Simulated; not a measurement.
# HfTa3N2: one candidate of a structure search, part 3 of 4

The task: take a trial cell of HfTa3N2 to zero force and stress.

DFT PBE, scalar-relativistic, plane waves, PAW.

## Step 5: Spin check on a coarse mesh

File input.yaml:

```yaml
crystal:
  lattice:
    - [3.5712707647, 0.0, 0.0]
    - [-1.7856353823, 3.092811206, 0.0]
    - [0.0, 0.0, 11.1123873699]
  atoms:
    - { symbol: Hf, position: [0.0, 0.0, 0.5] }
    - { symbol: Ta, position: [0.0, 0.0, 0.7837339715], spin: 1.0 }
    - { symbol: Ta, position: [0.0, 0.0, 0.2162660285], spin: 1.0 }
    - { symbol: Ta, position: [0.0, 0.0, 0.0], spin: 1.0 }
    - { symbol: "N", position: [0.3333333333, 0.6666666667, 0.5] }
    - { symbol: "N", position: [0.6666666667, 0.3333333333, 0.5] }
basis:
  ecutwfc: 420
kpoints:
  mp_grid: { grid: [6, 6, 2] }
hamiltonian:
  xc: pbe
scf:
  occupations: { method: gaussian, width: 0.1 }
  lower_state_search: "off"
output:
  forces: true
  stress: true
  eigenvalues: true
  populations: true
magnetization:
  spin_polarized: true
```

On the command line:

```console
dft run input.yaml --threads 1 --pin off --max-ram 2560MiB --backend cpu --events-out ev --progress --plain --runs-dir out
```

Standard output, shortened:

```text
[...]
SCF converged after 24 iterations
Magnetization: 0.5509 μB (37.7755 up, 37.2245 down)
Absolute magnetization: 0.5778 μB (∫|ρ↑−ρ↓|, with the PAW one-centre terms)
Spin contamination: 0.0269 ħ² per cell (⟨S²⟩ above its minimum at these occupations)
[...]
        0.000000      -0.000000       0.209903
  P = ⅓ Tr σ = -0.0621 GPa (-0.621 kbar)
--- Band table (eV; the first three rows and the last of 28) ---
[...]
--- Löwdin populations: 6 sites ---
  site symbol       q [e]    m [muB]
     0     Hf     25.3733     0.0007
     1     Ta     12.8001     0.2527
     2     Ta     12.8001     0.2527
     3     Ta     12.8620     0.0010
     4      N      5.3771     0.0039
     5      N      5.3771     0.0039
  spilling = 0.005470 (of n_electrons = 75.000000)
```

Wall time 42 s (1 thread of AMD EPYC (Zen 3), shared host); peak memory 0.49 GiB.

Per atom:

| atom | moment in the atom's sphere (μB) | Löwdin electrons |
| --- | --- | --- |
| Hf1 | 0.00 | 25.37 |
| Ta2 | 0.11 | 12.80 |
| Ta3 | 0.11 | 12.80 |
| Ta4 | -0.01 | 12.86 |
| N5 | 0.00 | 5.38 |
| N6 | 0.00 | 5.38 |

The Löwdin counts miss 0.41 of the 75 electrons, which the atomic orbitals do not span, so they are no charges.

The same cell is solved with trial moments on Ta. The largest site moment that stays is 0.11 μB and the cell's total 0.55 μB. The workflow keeps spin only above 0.25 μB on a site, so the next run goes without spin, although a moment survived, so a magnetic state may lie a little lower.

## Step 6: Full relaxation

The end of the coarse run is made exact in the group found at a tolerance of 0.06 Å and reduced to its primitive cell.

File input.yaml:

```yaml
crystal:
  lattice:
    - [3.5712707647, 0.0, 0.0]
    - [-1.7856353823, 3.092811206, 0.0]
    - [0.0, 0.0, 11.1123873699]
  atoms:
    - { symbol: Hf, position: [0.0, 0.0, 0.5] }
    - { symbol: Ta, position: [0.0, 0.0, 0.7837339715] }
    - { symbol: Ta, position: [0.0, 0.0, 0.2162660285] }
    - { symbol: Ta, position: [0.0, 0.0, 0.0] }
    - { symbol: "N", position: [0.3333333333, 0.6666666667, 0.5] }
    - { symbol: "N", position: [0.6666666667, 0.3333333333, 0.5] }
basis:
  ecutwfc: 420
kpoints:
  mp_grid: { grid: [12, 12, 4] }
hamiltonian:
  xc: pbe
scf:
  occupations: { method: gaussian, width: 0.1 }
output:
  forces: true
  stress: true
  eigenvalues: true
relax:
  adjacent_minimum: "off"
  f_tol: 0.01
  max_steps: 80
  cell: { stress_tol: 0.05 }
```

On the command line:

```console
dft run input.yaml --threads 1 --pin off --max-ram 2560MiB --backend cpu --events-out ev --progress --plain --runs-dir out
```

Standard output:

```text
Warning: RAYON_NUM_THREADS=1 ignored (pool sized by the plan → 1); use --threads N
[... 10 set-up lines as earlier in the session ...]
Crystal: 6 atoms, lattice volume = 122.739 Å³
Basis set: ecut = 420 eV, 2347 PW (Γ), exchange–correlation on 48×48×150 points (8 copies of the dense FFT grid, shifted against one another)
Bands: 45, of which v1, the nominal top of the filled ones, is band 38 counted from 1 (37 counted from 0)
[... 1 set-up line as earlier in the session ...]
Space group: P6/mmm (ITA 191), of the structure as read, at distance tolerance 5.0e-5 Å
k-points: 57 of 576
[... 10 set-up lines as earlier in the session ...]
SCF iter   1: F=—  HF=-46274.888167 eV  |F-HF|=—  |Δ(HF+E_count)|=         —  Δρ=1.14e-2  dr2=4.33e-1  ethr=1.77e-3  ⟨swp⟩=4.9  Hψ=9773  notcnv=0
preconditioner: auto → Kerker (q_TF=auto, 2.513 Å⁻¹)  [metal: Δε(μ)=0.018 eV  Ē_g=7.596 eV  σ=0.100 eV  W_gap=0.10  n_scr=38 (ndim 8)  ℏωp=22.0 eV  f_vac=0.000  D(μ)=6.72/eV (n_scr^D=64)]
SCF iter   2: F=—  HF=-46274.863581 eV  |F-HF|=—  |Δ(HF+E_count)|=   2.46e-2  Δρ=6.42e-3  dr2=1.66e-1  ethr=5.77e-4  ⟨swp⟩=1.1  Hψ=3025  notcnv=0  defer=1
SCF iter   3: F=—  HF=-46274.849883 eV  |F-HF|=—  |Δ(HF+E_count)|=   1.37e-2  Δρ=1.49e-3  dr2=1.05e-2  ethr=2.22e-4  ⟨swp⟩=1.3  Hψ=2502  notcnv=0  defer=1
SCF iter   4: F=—  HF=-46274.848007 eV  |F-HF|=—  |Δ(HF+E_count)|=   1.88e-3  Δρ=1.05e-3  dr2=2.45e-3  ethr=1.40e-5  ⟨swp⟩=2.0  Hψ=4239  notcnv=0  defer=1
SCF iter   5: F=—  HF=-46274.847302 eV  |F-HF|=—  |Δ(HF+E_count)|=   7.05e-4  Δρ=3.89e-4  dr2=3.01e-4  ethr=3.26e-6  ⟨swp⟩=2.1  Hψ=3633  notcnv=0  defer=1
SCF iter   6: F=—  HF=-46274.847296 eV  |F-HF|=—  |Δ(HF+E_count)|=   5.33e-6  Δρ=1.01e-4  dr2=3.03e-5  ethr=4.01e-7  ⟨swp⟩=1.7  Hψ=2697  notcnv=0  defer=1
SCF iter   7: F=—  HF=-46274.847333 eV  |F-HF|=—  |Δ(HF+E_count)|=   3.64e-5  Δρ=3.45e-5  dr2=2.57e-6  ethr=4.04e-8  ⟨swp⟩=2.0  Hψ=3856  notcnv=0  defer=19
SCF iter   8: F=—  HF=-46274.847332 eV  |F-HF|=—  |Δ(HF+E_count)|=   1.99e-7  Δρ=9.91e-6  dr2=4.44e-7  ethr=3.42e-9  ⟨swp⟩=2.0  Hψ=3669  notcnv=0  defer=19
SCF iter   9: F=—  HF=-46274.847332 eV  |F-HF|=—  |Δ(HF+E_count)|=   8.02e-9  Δρ=4.07e-6  dr2=1.66e-7  ethr=1.33e-10  ⟨swp⟩=8.9  Hψ=9739  notcnv=0
SCF iter  10: F=-46274.847332 eV  HF=-46274.847332 eV  |F-HF|=1.45e-8  |Δ(HF+E_count)|=   8.63e-9  Δρ=1.47e-6  dr2=1.50e-8  ethr=1.33e-10  ⟨swp⟩=3.9  Hψ=7324  notcnv=0
SCF 1 converged in 10 iterations: F = -46274.847332 eV  dr2 = 1.50e-8
relax step   1: F+E_penalty+E_count = -46274.84733247 eV  Δ(F+E_penalty+E_count) = +0.000e0 eV  max|allowed force component| = 1.674e-1 eV/Å  Δτ_max = 0.0000 Å  P = +0.709 GPa  Ω = 122.739 Å³  (10 SCF iters, dr2 threshold 1.00e-7 eV, accepted)
Crystal: 6 atoms, lattice volume = 125.862 Å³
Basis set: ecut = 420 eV, 2421 PW (Γ), exchange–correlation on 48×48×150 points (8 copies of the dense FFT grid, shifted against one another)
[... 2 set-up lines as earlier in the session ...]
iter 1 solved again at ethr=8.72e-5 eV; its pass at ethr=3.10e-3 eV (dr2=6.54e-2 eV) is discarded
SCF iter   1: F=—  HF=-46274.856453 eV  |F-HF|=—  |Δ(HF+E_count)|=         —  Δρ=6.35e-3  dr2=6.64e-2  ethr=8.72e-5  ⟨swp⟩=1.1  Hψ=12173  notcnv=0
preconditioner: auto → Kerker (q_TF=auto, 2.503 Å⁻¹)  [metal: Δε(μ)=0.016 eV  Ē_g=7.416 eV  σ=0.100 eV  W_gap=0.09  n_scr=38 (ndim 8)  ℏωp=21.7 eV  f_vac=0.000  D(μ)=6.64/eV (n_scr^D=64)]
SCF iter   2: F=—  HF=-46274.845509 eV  |F-HF|=—  |Δ(HF+E_count)|=   1.09e-2  Δρ=2.95e-3  dr2=1.73e-2  ethr=8.72e-5  ⟨swp⟩=1.6  Hψ=2702  notcnv=0
SCF iter   3: F=—  HF=-46274.842014 eV  |F-HF|=—  |Δ(HF+E_count)|=   3.50e-3  Δρ=6.36e-4  dr2=1.73e-3  ethr=2.30e-5  ⟨swp⟩=2.6  Hψ=4142  notcnv=0
SCF iter   4: F=—  HF=-46274.841834 eV  |F-HF|=—  |Δ(HF+E_count)|=   1.80e-4  Δρ=3.99e-4  dr2=6.92e-4  ethr=2.31e-6  ⟨swp⟩=2.0  Hψ=4404  notcnv=0
SCF iter   5: F=—  HF=-46274.841647 eV  |F-HF|=—  |Δ(HF+E_count)|=   1.87e-4  Δρ=1.44e-4  dr2=1.37e-4  ethr=9.22e-7  ⟨swp⟩=2.0  Hψ=3429  notcnv=0
SCF iter   6: F=—  HF=-46274.841736 eV  |F-HF|=—  |Δ(HF+E_count)|=   8.90e-5  Δρ=5.16e-5  dr2=7.57e-6  ethr=1.82e-7  ⟨swp⟩=1.9  Hψ=2759  notcnv=0
SCF iter   7: F=-46274.841736 eV  HF=-46274.841736 eV  |F-HF|=7.23e-8  |Δ(HF+E_count)|=   3.57e-7  Δρ=1.32e-5  dr2=2.90e-7  ethr=8.00e-10  ⟨swp⟩=5.0  Hψ=12754  notcnv=0
SCF 2 converged in 7 iterations: F = -46274.841736 eV  dr2 = 2.90e-7
relax step   2: F+E_penalty+E_count = -46274.84173630 eV  Δ(F+E_penalty+E_count) = +5.596e-3 eV  max|allowed force component| = 5.615e-3 eV/Å  Δτ_max = 0.0403 Å  P = -0.867 GPa  Ω = 125.862 Å³  energy of the carried Pulay correction = -3.334e-3 eV  (7 SCF iters, dr2 threshold 6.00e-7 eV, rejected (line search))
Crystal: 6 atoms, lattice volume = 124.062 Å³
Basis set: ecut = 420 eV, 2395 PW (Γ), exchange–correlation on 48×48×150 points (8 copies of the dense FFT grid, shifted against one another)
iter 1 solved again at ethr=2.86e-5 eV; its pass at ethr=3.10e-3 eV (dr2=2.14e-2 eV) is discarded
SCF iter   1: F=—  HF=-46274.857370 eV  |F-HF|=—  |Δ(HF+E_count)|=         —  Δρ=3.66e-3  dr2=2.19e-2  ethr=2.86e-5  ⟨swp⟩=1.1  Hψ=11079  notcnv=0
preconditioner: auto → Kerker (q_TF=auto, 2.509 Å⁻¹)  [metal: Δε(μ)=0.013 eV  Ē_g=7.443 eV  σ=0.100 eV  W_gap=0.07  n_scr=38 (ndim 8)  ℏωp=21.9 eV  f_vac=0.000  D(μ)=6.78/eV (n_scr^D=64)]
SCF iter   2: F=—  HF=-46274.853899 eV  |F-HF|=—  |Δ(HF+E_count)|=   3.47e-3  Δρ=1.70e-3  dr2=4.74e-3  ethr=2.86e-5  ⟨swp⟩=1.6  Hψ=2722  notcnv=0
SCF iter   3: F=—  HF=-46274.852838 eV  |F-HF|=—  |Δ(HF+E_count)|=   1.06e-3  Δρ=3.89e-4  dr2=4.37e-4  ethr=6.32e-6  ⟨swp⟩=2.1  Hψ=3632  notcnv=0
SCF iter   4: F=—  HF=-46274.852776 eV  |F-HF|=—  |Δ(HF+E_count)|=   6.19e-5  Δρ=2.32e-4  dr2=1.74e-4  ethr=5.83e-7  ⟨swp⟩=2.0  Hψ=4456  notcnv=0
SCF iter   5: F=—  HF=-46274.852716 eV  |F-HF|=—  |Δ(HF+E_count)|=   6.00e-5  Δρ=8.09e-5  dr2=4.63e-5  ethr=2.32e-7  ⟨swp⟩=2.0  Hψ=3254  notcnv=0
SCF iter   6: F=—  HF=-46274.852775 eV  |F-HF|=—  |Δ(HF+E_count)|=   5.91e-5  Δρ=2.73e-5  dr2=3.13e-6  ethr=6.18e-8  ⟨swp⟩=1.9  Hψ=2868  notcnv=0
SCF iter   7: F=—  HF=-46274.852780 eV  |F-HF|=—  |Δ(HF+E_count)|=   5.15e-6  Δρ=7.58e-6  dr2=1.10e-7  ethr=4.17e-9  ⟨swp⟩=2.0  Hψ=4510  notcnv=0
SCF iter   8: F=—  HF=-46274.852780 eV  |F-HF|=—  |Δ(HF+E_count)|=   1.30e-8  Δρ=2.01e-6  dr2=8.68e-9  ethr=1.47e-10  ⟨swp⟩=2.0  Hψ=3717  notcnv=0
SCF iter   9: F=—  HF=-46274.852780 eV  |F-HF|=—  |Δ(HF+E_count)|=  6.26e-10  Δρ=7.12e-7  dr2=1.36e-9  ethr=1.16e-11  ⟨swp⟩=2.1  Hψ=4512  notcnv=0
SCF iter  10: F=—  HF=-46274.852780 eV  |F-HF|=—  |Δ(HF+E_count)|=  1.46e-11  Δρ=2.08e-7  dr2=9.38e-11  ethr=1.81e-12  ⟨swp⟩=2.0  Hψ=3361  notcnv=0
SCF iter  11: F=-46274.852780 eV  HF=-46274.852780 eV  |F-HF|=7.28e-12  |Δ(HF+E_count)|=  2.18e-11  Δρ=5.98e-8  dr2=1.39e-11  ethr=1.00e-12  ⟨swp⟩=4.5  Hψ=8720  notcnv=0
the search or the solves at the SCF's close seem to have found levels that the self-consistency loop had missed (the run counts 1). By its estimate they hold under 1e-12 electrons; where the run keeps them, the occupations were computed again with them
SCF 3 converged in 11 iterations: F = -46274.852780 eV  dr2 = 1.39e-11
relax step   3: F+E_penalty+E_count = -46274.85278048 eV  Δ(F+E_penalty+E_count) = -5.448e-3 eV  max|allowed force component| = 1.809e-2 eV/Å  Δτ_max = 0.0131 Å  P = -0.076 GPa  Ω = 124.062 Å³  energy of the carried Pulay correction = -1.422e-3 eV  (11 SCF iters, accepted)
Crystal: 6 atoms, lattice volume = 123.881 Å³
iter 1 solved again at ethr=5.07e-7 eV; its pass at ethr=3.10e-3 eV (dr2=3.80e-4 eV) is discarded
SCF iter   1: F=—  HF=-46274.853085 eV  |F-HF|=—  |Δ(HF+E_count)|=         —  Δρ=4.06e-4  dr2=3.94e-4  ethr=5.07e-7  ⟨swp⟩=2.1  Hψ=10842  notcnv=0
preconditioner: auto → Kerker (q_TF=auto, 2.509 Å⁻¹)  [metal: Δε(μ)=0.002 eV  Ē_g=7.430 eV  σ=0.100 eV  W_gap=0.01  n_scr=38 (ndim 8)  ℏωp=21.9 eV  f_vac=0.000  D(μ)=6.75/eV (n_scr^D=64)]
SCF iter   2: F=—  HF=-46274.853044 eV  |F-HF|=—  |Δ(HF+E_count)|=   4.09e-5  Δρ=1.83e-4  dr2=6.18e-5  ethr=5.07e-7  ⟨swp⟩=1.7  Hψ=2666  notcnv=0
SCF iter   3: F=—  HF=-46274.853086 eV  |F-HF|=—  |Δ(HF+E_count)|=   4.19e-5  Δρ=4.95e-5  dr2=4.97e-6  ethr=8.23e-8  ⟨swp⟩=2.4  Hψ=3579  notcnv=0
SCF iter   4: F=—  HF=-46274.853090 eV  |F-HF|=—  |Δ(HF+E_count)|=   3.55e-6  Δρ=2.47e-5  dr2=1.41e-6  ethr=6.63e-9  ⟨swp⟩=2.0  Hψ=4485  notcnv=0
SCF iter   5: F=—  HF=-46274.853089 eV  |F-HF|=—  |Δ(HF+E_count)|=   5.91e-7  Δρ=9.94e-6  dr2=6.13e-7  ethr=1.88e-9  ⟨swp⟩=2.0  Hψ=3239  notcnv=0
SCF iter   6: F=—  HF=-46274.853089 eV  |F-HF|=—  |Δ(HF+E_count)|=   4.94e-8  Δρ=3.27e-6  dr2=6.86e-8  ethr=8.18e-10  ⟨swp⟩=1.9  Hψ=2744  notcnv=0
SCF iter   7: F=-46274.853089 eV  HF=-46274.853089 eV  |F-HF|=2.47e-9  |Δ(HF+E_count)|=  7.28e-10  Δρ=1.17e-6  dr2=3.02e-9  ethr=2.73e-11  ⟨swp⟩=4.4  Hψ=8693  notcnv=0
SCF 4 converged in 7 iterations: F = -46274.853089 eV  dr2 = 3.02e-9
relax step   4: F+E_penalty+E_count = -46274.85308920 eV  Δ(F+E_penalty+E_count) = -3.087e-4 eV  max|allowed force component| = 5.245e-3 eV/Å  Δτ_max = 0.0033 Å  P = +0.000 GPa  Ω = 123.881 Å³  energy of the carried Pulay correction = -1.228e-3 eV  (7 SCF iters, dr2 threshold 2.05e-8 eV, accepted)
Basis set: ecut = 420 eV, 2395 PW (Γ), exchange–correlation on 48×48×160 points (8 copies of the dense FFT grid, shifted against one another)
Initial wavefunctions: pseudopotential atomic-orbital guess (no wavefunctions were taken with the density)
iter 1 solved again at ethr=8.03e-9 eV; its pass at ethr=3.10e-3 eV (dr2=6.02e-6 eV) is discarded
SCF iter   1: F=—  HF=-46274.854278 eV  |F-HF|=—  |Δ(HF+E_count)|=         —  Δρ=1.38e-4  dr2=1.27e-6  ethr=8.03e-9  ⟨swp⟩=3.8  Hψ=17761  notcnv=0
preconditioner: auto → Kerker (q_TF=auto, 2.509 Å⁻¹)  [metal: Δε(μ)=0.003 eV  Ē_g=7.429 eV  σ=0.100 eV  W_gap=0.02  n_scr=38 (ndim 8)  ℏωp=21.9 eV  f_vac=0.000  D(μ)=6.74/eV (n_scr^D=64)]
SCF iter   2: F=—  HF=-46274.854415 eV  |F-HF|=—  |Δ(HF+E_count)|=   1.37e-4  Δρ=7.01e-5  dr2=2.93e-7  ethr=1.69e-9  ⟨swp⟩=2.0  Hψ=3774  notcnv=0
SCF iter   3: F=—  HF=-46274.854447 eV  |F-HF|=—  |Δ(HF+E_count)|=   3.20e-5  Δρ=1.33e-5  dr2=1.51e-8  ethr=3.91e-10  ⟨swp⟩=2.0  Hψ=3752  notcnv=0
SCF iter   4: F=—  HF=-46274.854448 eV  |F-HF|=—  |Δ(HF+E_count)|=   1.10e-6  Δρ=1.76e-6  dr2=3.62e-9  ethr=2.02e-11  ⟨swp⟩=2.4  Hψ=4565  notcnv=0
SCF iter   5: F=—  HF=-46274.854448 eV  |F-HF|=—  |Δ(HF+E_count)|=   3.57e-9  Δρ=7.63e-7  dr2=8.04e-10  ethr=4.82e-12  ⟨swp⟩=2.0  Hψ=4437  notcnv=0
SCF iter   6: F=-46274.854448 eV  HF=-46274.854448 eV  |F-HF|=2.91e-11  |Δ(HF+E_count)|=   3.15e-9  Δρ=1.28e-7  dr2=4.98e-11  ethr=1.00e-12  ⟨swp⟩=3.4  Hψ=11081  notcnv=0
SCF 5 converged in 6 iterations: F = -46274.854448 eV  dr2 = 4.98e-11
relax step   5: F+E_penalty+E_count = -46274.85444764 eV  Δ(F+E_penalty+E_count) = -1.358e-3 eV  max|allowed force component| = 5.279e-3 eV/Å  Δτ_max = 0.0000 Å  P = +0.017 GPa  Ω = 123.881 Å³  stress off target by 4.11e-2 GPa  SCF on the basis re-selected at this cell (its energy is not comparable with the rows above)  (6 SCF iters)
basis re-selected at this cell: Δ(F+E_penalty+E_count) = -1.358e-3 eV, ΔP = +0.017 GPa vs the last step (what re-selecting the basis moved, of the pressure what is left beyond the Pulay correction that the steps carried, after the strain that the cell walked since its last selection, with what the two solves' SCF thresholds leave and, on support functions, any second-order correction that the steps lacked; it is no measure of the basis error at this ecutwfc). The dense FFT grid was sized anew with the basis: this SCF ran on 24×24×80 points, the steps before it on 24×24×75, so part of this shift can come from that change (see relax.cell in the input reference). This SCF's stress stands 4.11e-2 GPa from its target on what of the cell is left free (relax.cell.stress_tol is 5.00e-2 GPa) and its largest allowed force component is 5.28e-3 eV/Å (relax.f_tol is 1.00e-2 eV/Å): within both
SCF converged after 6 iterations
Free energy (F): -46274.854448 eV
Harris-Foulkes:  -46274.854448 eV  (|F-HF|=2.91e-11)
Internal energy: -46274.820739 eV  (E = F + TS)
E sigma→0 (E₀):  -46274.837593 eV
Entropy (-TS):   -0.033709 eV (-5.618 meV/atom)
Fermi energy:    11.864083 eV
--- Per-component energies (eV) ---
  E_band       = -709.919270
  E_kinetic    = 1769.708651
  E_local      = -12797.160424  (includes V_loc(G=0)·N_el)
  E_nonlocal   = -1102.185307
  E_hartree    = 5696.870945
  E_xc         = -1065.797344
  E_vxc        = -1017.989473  (∫ρ·V_xc dr)
  E_paw        = -32371.961776  (= ΣΔE_a)
  E_vpaw       = 1043.965195  (= ΣTr[D̂ρ^β])
  E_aug_tail   = 0.000656  (compensation charges beyond the density's cutoff)
  E_ewald      = -6404.296138
  E_smearing   = -0.033709  (= −TS)
  E_closure    = 0.000000  (closes the sum)
  Σ components = -46274.854448   (vs F -46274.854448, Δ=0.00e0)
--- Forces (eV/Å), atoms counted from 1 ---
  atom   1  Hf     0.00000000     0.00000000     0.00000000
  atom   2  Ta     0.00000000    -0.00000000    -0.00527946
  atom   3  Ta     0.00000000     0.00000000     0.00527946
  atom   4  Ta     0.00000000    -0.00000000     0.00000000
  atom   5  N      0.00000000    -0.00000000    -0.00000000
  atom   6  N     -0.00000000     0.00000000     0.00000000
  max |Σ_I F_I| component: 1.10e-16 eV/Å
--- Stress (GPa, compression-positive) ---
        0.004687      -0.000000      -0.000000
       -0.000000       0.004687       0.000000
       -0.000000       0.000000       0.041103
  P = ⅓ Tr σ = 0.0168 GPa (0.168 kbar)
--- Band table (eV; the first three rows and the last of 57) ---
  k-point 0: bands = ["-56.5257", "-56.5088", "-55.7244", "-49.1106", "-23.6682", "-22.9587", "-22.9587", "-22.9381", "-22.9347", "-22.9347", "-22.2449", "-22.2449", "-21.4180", "-18.0380", "-17.9199", "-17.9199", "-5.3741", "0.0565", "0.9120", "0.9500", "0.9500", "1.0014", "1.0014", "1.1188", "2.5663", "4.4701", "4.4701", "6.1628", "6.6545", "8.4463", "9.0356", "9.7502", "11.6234", "11.6234", "11.9648", "11.9648", "12.0508", "12.4154", "12.4484", "12.4484", "12.5303", "13.4238", "13.4238", "13.4758", "13.4758"]
  k-point 1: bands = ["-56.5257", "-56.5088", "-55.7244", "-49.1106", "-23.6678", "-22.9587", "-22.9587", "-22.9390", "-22.9347", "-22.9347", "-22.2449", "-22.2449", "-21.4173", "-18.0382", "-17.9199", "-17.9199", "-5.3741", "0.0565", "0.9120", "0.9500", "0.9500", "1.0014", "1.0014", "1.1188", "2.5663", "4.4702", "4.4702", "6.0714", "6.8990", "8.0049", "9.5021", "9.7773", "11.2277", "11.6358", "11.6358", "11.9631", "11.9631", "12.4158", "12.4516", "12.4516", "13.2287", "13.3842", "13.3842", "13.4740", "13.4740"]
  k-point 2: bands = ["-56.5257", "-56.5088", "-55.7244", "-49.1106", "-23.6673", "-22.9587", "-22.9587", "-22.9399", "-22.9347", "-22.9347", "-22.2449", "-22.2449", "-21.4167", "-18.0384", "-17.9199", "-17.9199", "-5.3741", "0.0565", "0.9120", "0.9500", "0.9500", "1.0014", "1.0014", "1.1188", "2.5663", "4.4702", "4.4702", "6.0104", "7.3445", "7.4653", "9.7834", "10.1078", "10.4921", "11.6486", "11.6486", "11.9614", "11.9614", "12.4163", "12.4548", "12.4548", "13.3393", "13.3393", "13.4722", "13.4722", "13.5299"]
  k-point 56: bands = ["-56.5209", "-56.5041", "-55.7196", "-49.0950", "-23.6476", "-23.0386", "-23.0386", "-23.0123", "-23.0123", "-22.9245", "-22.3225", "-22.3225", "-21.4061", "-18.2995", "-18.2995", "-17.9941", "-1.8713", "-1.8713", "0.9530", "0.9965", "0.9965", "1.0070", "1.0154", "1.0230", "1.0230", "4.8071", "8.2315", "8.2315", "9.4694", "9.8827", "9.8827", "10.3668", "10.3668", "10.5070", "10.5070", "11.0254", "11.6515", "11.6515", "12.1978", "12.1978", "13.7324", "13.7324", "14.1372", "14.5442", "14.7673"]
--- Relaxed structure (4 steps of the walk, 3 accepted, 1 SCFs on fresh bases) ---
  F+E_penalty+E_count = -46274.85444764 eV   max|allowed force component| = 5.279e-3 eV/Å   (the final SCF, on the basis selected at the relaxed cell)
  cell:  # Å, volume = 123.8808 Å³
    - [3.5686844077858972, -2.884665465992633e-11, -5.362944539206186e-30]
    - [-1.7843422038679666, 3.090571355246435, 5.745748712871616e-19]
    - [0.0, 2.064432038500558e-18, 11.232003597740354]
  atoms:
    - { symbol: Hf, position: [-9.62964972193618e-34, 2.8888949165808538e-34, 0.5000000000000001] }
    - { symbol: Ta, position: [2.922015402379667e-20, 5.844030804841061e-20, 0.7846129931164103] }
    - { symbol: Ta, position: [-2.922015402379902e-20, -5.844030804841348e-20, 0.21538700688358997] }
    - { symbol: Ta, position: [9.23145075281443e-34, 5.520080389383571e-34, 6.504465910552344e-20] }
    - { symbol: N, position: [0.33333333333333337, 0.666666666666667, 0.5000000000000001] }
    - { symbol: N, position: [0.6666666666666667, 0.33333333333333337, 0.5000000000000001] }
```

Run time: 2.8 min. Hardware: 1 thread of AMD EPYC (Zen 3), shared host; peak memory 0.58 GiB.

The steps of the relaxation:

```csv
step,energy from step 1 (eV/cell),largest force component (eV/Å),pressure (GPa),volume (Å³)
1,0.0000,0.1674,0.71,122.74
2,0.0056,0.0056,-0.87,125.86
3,-0.0054,0.0181,-0.08,124.06
4,-0.0058,0.0052,0.00,123.88
5,-0.0071,0.0053,0.02,123.88
```

Step 1 is the start. Step 5 repeats the geometry before it on a plane-wave basis chosen anew for that cell, so its energy need not be comparable with the rows above. Step 2 was tried and not accepted.

|  | before | after | change |
| --- | --- | --- | --- |
| a (Å) | 3.571 | 3.569 | -0.1 % |
| b (Å) | 3.571 | 3.569 | -0.1 % |
| c (Å) | 11.112 | 11.232 | +1.1 % |
| volume (Å³/atom) | 20.46 | 20.65 | +0.9 % |
| shortest distance (Å) | 2.062 | 2.060 | -0.1 % |
| space group (0.01 Å) | P6/mmm | P6/mmm | same |

Forces and stress were held to the start's 24 operations: a distortion of lower symmetry was not tested.

(Continued in part 4 of 4.)
